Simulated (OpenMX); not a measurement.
BiS in OpenMX: the effect of biaxial strain

BiS:

```
CELL_PARAMETERS angstrom
3.84283 0.00000 0.00000
0.00000 3.84283 0.00000
0.00000 0.00000 4.00294
ATOMIC_POSITIONS crystal
Bi 0.50000 0.50000 0.50000
S 0.00000 0.00000 0.00000
```

The cell was built by a generator and needn't be a form met in nature.

Alike in all runs:

| Property | Result |
| --- | --- |
| Program | OpenMX 3.8.5 |
| Task | band structure |
| Functional | PBE |
| Potentials or basis | OpenMX 2013 PBE set, Bi8.0-s3p2d2f1, S7.0-s2p2d1f1, grid cutoff 500 Ry |
| k mesh | 5 × 5 × 5 |
| Occupations | fermi-dirac, width 0.05 eV |
| Spin | no spin polarisation |

```tsv
biaxial strain	pressure (GPa)
-4 %	?
-2 %	-9.9
0 %	-10.2
2 %	-10.4
4 %	-10.5
```

Task: What does the run with biaxial strain -4 % give?

Result: Pressure -9.2 GPa.

Worked out: A straight line through the other rows of the pressure, of slope -0.1 GPa per %, extrapolates to -9.7 GPa, against the run's -9.2.

Caveats: the basis of atomic orbitals isn't converged, which shifts pressures, moduli and gaps.

Timing: 5 timed runs behind this (PBE band structure; inputs of 2 atoms) needed 2.2 to 2.8 min of wall time each (median 2.5 min), on one thread of AMD EPYC 7R43 (Zen 3). Launch command: `openmx BiS.dat -nt 1 > BiS.std`. The hosts were shared with other jobs, which can slow a run.
